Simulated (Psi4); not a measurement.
# InNH3Cl (SMILES [NH2][InH][Cl]) at wB97M-V/def2-SVPD (core potential)

Aim: the vertical ionisation energy of InNH3Cl at wB97M-V/def2-SVPD (core potential), from 2 runs. 

The results are computed with Psi4 1.11.

4 further runs of the same task are left out: 3 that didn't finish, 1 set aside as unsound or not needed.

**1. The molecule**

InNH3Cl has 6 atoms, charge 0, and is taken as a singlet. As SMILES, `[NH2][InH][Cl]`. The coordinates come from a PBE0-D4/def2-TZVP relaxation.

Bond lengths: N1–In2 1.995 Å, In2–Cl3 2.339 Å, N1–H4 1.007 Å, N1–H5 1.008 Å, In2–H6 1.693 Å. Angles: N1–In2–Cl3 109.2°, N1–In2–H6 131.5°, Cl3–In2–H6 119.1°, In2–N1–H4 121.6°, In2–N1–H5 118.5°, H4–N1–H5 111.0°.

**2. The energy at wB97M-V/def2-SVPD (core potential)**

File run.py:

```python
import psi4

psi4.set_memory(1600000000)
psi4.set_num_threads(1)
psi4.set_output_file('output.dat', False)

molecule = psi4.geometry("""
N
In 1 1.995092
Cl 2 2.338841 1 109.21054
H 1 1.007319 2 121.55473 3 -161.39576
H 1 1.008088 4 110.99422 2 -146.64709
H 2 1.693091 1 131.52947 4 23.85832
units angstrom
symmetry c1
no_reorient
no_com
""")

options = {'basis': 'def2-SVPD', 'puream': True, 'e_convergence': 1e-09, 'd_convergence': 1e-08, 'scf_type': 'pk', 'dft_radial_points': 99, 'dft_spherical_points': 590}
psi4.set_options(options)

energy_value, wavefunction = psi4.energy("wb97m-v", molecule=molecule, return_wfn=True)
print('E =', round(energy_value, 9))
```

Started as:

```
$ python run.py
```

output.dat:

```text
[...]
    !!!  WARNING: ECP capability is in beta. Please check occupations closely.  !!!
[...]
  Running in c1 symmetry.
[...]
  Nuclear repulsion =  168.696253894361064
[...]
  Multiplicity = 1
[...]
  Nalpha       = 24
  Nbeta        = 24
[...]
    Number of basis functions: 103
[...]
   @RKS iter   1:  -706.38751824208725   -1.07107e+00   7.40373e-03 DIIS/ADIIS
[...]
   @RKS iter  12:  -706.66155856402872   -4.66116e-12   3.73505e-09 DIIS
[...]
    Orbital Energies [Eh]
    ---------------------
    Doubly Occupied:
       1A   -101.820790     2A    -14.510914     3A     -9.618896
       4A     -7.328002     5A     -7.323592     6A     -7.322962
       7A     -4.850497     8A     -3.249595     9A     -3.243069
      10A     -3.239167    11A     -0.967017    12A     -0.938924
      13A     -0.911377    14A     -0.910342    15A     -0.907213
      16A     -0.891776    17A     -0.870647    18A     -0.587355
      19A     -0.556887    20A     -0.456983    21A     -0.426590
      22A     -0.409667    23A     -0.395866    24A     -0.366402
[...]
  @RKS Final Energy:  -706.66155856402872
   => Energetics <=
    Nuclear Repulsion Energy =            168.6962538943610639
    One-Electron Energy =               -1382.5681882217440943
    Two-Electron Energy =                 545.9964801553446705
    DFT Exchange-Correlation Energy =     -38.9760648143008694
    Empirical Dispersion Energy =           0.0000000000000000
    VV10 Nonlocal Energy =                  0.1899604223106501
    Total Energy =                       -706.6615585640287236
[...]
 Multipole Moments:
 ------------------------------------------------------------------------------------
     Multipole            Electronic (a.u.)      Nuclear  (a.u.)        Total (a.u.)
 ------------------------------------------------------------------------------------
 L = 1.  Multiply by 2.5417464519 to convert [e a0] to [Debye]
 Dipole X            :         -0.2865886            0.5619630            0.2753744
 Dipole Y            :         28.4560216          -27.3284358            1.1275858
 Dipole Z            :          5.8250721           -6.3118145           -0.4867424
 Magnitude           :                                                    1.2586496
[...]
```

The script printed:

```text
E = -706.661558564
```

It took 2.7 min on 1 thread of AMD EPYC 7R43 (Zen 3), shared host; peak memory 0.81 GiB.

**3. The doublet cation, same level**

File clh3inn.dat:

```
memory 1.6 GB

molecule {
  1 2
  N
  In 1 R2
  Cl 2 R3 1 A3
  H 1 R4 2 A4 3 D4
  H 1 R5 4 A5 2 D5
  H 2 R6 1 A6 4 D6

  R2 = 1.995092
  R3 = 2.338841
  A3 = 109.21054
  R4 = 1.007319
  A4 = 121.55473
  D4 = -161.39576
  R5 = 1.008088
  A5 = 110.99422
  D5 = -146.64709
  R6 = 1.693091
  A6 = 131.52947
  D6 = 23.85832
  symmetry c1
  no_reorient
  no_com
}

set {
  reference uks
  puream true
  e_convergence 1e-09
  d_convergence 1e-08
  scf_type pk
  dft_radial_points 99
  dft_spherical_points 590
  maxiter 200
}

energy('wb97m-v/def2-SVPD')
```

Started as:

```
$ psi4 -n 1 clh3inn.dat clh3inn.out
```

clh3inn.out:

```text
[...]
    !!!  WARNING: ECP capability is in beta. Please check occupations closely.  !!!
[...]
  Running in c1 symmetry.
[...]
  Nuclear repulsion =  168.696253894361064
[...]
  Multiplicity = 2
[...]
  Nalpha       = 24
  Nbeta        = 23
[...]
    Number of basis functions: 103
[...]
   @UKS iter   1:  -706.01045301237127   -6.94005e-01   6.94161e-03 DIIS/ADIIS
[...]
   @UKS iter  24:  -706.29786042163755   -1.17097e-11   4.09669e-09 DIIS
[...]
   @S^2 Observed:                7.548802577E-01
[...]
    Orbital Energies [Eh]
    ---------------------
    Alpha Occupied:
       1A   -102.004807     2A    -14.877872     3A     -9.801577
       4A     -7.511272     5A     -7.506646     6A     -7.505080
       7A     -5.069509     8A     -3.468447     9A     -3.462338
      10A     -3.458074    11A     -1.306025    12A     -1.143244
      13A     -1.132567    14A     -1.130774    15A     -1.127966
      16A     -1.124889    17A     -1.064747    18A     -0.916937
      19A     -0.838882    20A     -0.757850    21A     -0.678480
      22A     -0.607394    23A     -0.580623    24A     -0.573039
    Alpha Virtual:
      25A     -0.186720    26A     -0.173367    27A     -0.127446
[...]
  @UKS Final Energy:  -706.29786042163755
   => Energetics <=
    Nuclear Repulsion Energy =            168.6962538943610639
    One-Electron Energy =               -1371.7119958882867650
    Two-Electron Energy =                 535.3739562956587861
    DFT Exchange-Correlation Energy =     -38.8436547805322760
    Empirical Dispersion Energy =           0.0000000000000000
    VV10 Nonlocal Energy =                  0.1875800571616019
    Total Energy =                       -706.2978604216375516
[...]
 Multipole Moments:
 ------------------------------------------------------------------------------------
     Multipole            Electronic (a.u.)      Nuclear  (a.u.)        Total (a.u.)
 ------------------------------------------------------------------------------------
 L = 1.  Multiply by 2.5417464519 to convert [e a0] to [Debye]
 Dipole X            :         -0.2775578            0.5619630            0.2844053
 Dipole Y            :         28.8879361          -27.3284358            1.5595002
 Dipole Z            :          3.6058619           -6.3118145           -2.7059527
 Magnitude           :                                                    3.1360974
[...]
```

It took 6.5 min on 1 thread of AMD EPYC 7R43 (Zen 3), shared host; peak memory 0.82 GiB.

**4. What came out**

Level: wB97M-V/def2-SVPD (core potential).

| quantity | value |
| --- | --- |
| singlet InNH3Cl: total energy | -706.66156 Eh |
| singlet InNH3Cl: dipole moment | 3.20 D |
| singlet InNH3Cl: HOMO energy | -9.97 eV |
| singlet InNH3Cl: LUMO energy | 0.21 eV |
| singlet InNH3Cl: HOMO–LUMO gap | 10.18 eV |
| doublet cation: total energy | -706.29786 Eh |
| doublet cation: HOMO energy (highest over α and β) | -15.55 eV |
| doublet cation: LUMO energy (lowest over α and β) | -9.84 eV |
| doublet cation: ⟨S²⟩ | 0.755 |
| vertical ionisation energy (to the doublet cation) | 9.897 eV |

**Reading.** Removing an electron at fixed nuclei costs 9.90 eV (955 kJ/mol). −ε(HOMO) before ionisation, 9.97 eV, is 0.07 eV above this ionisation energy.
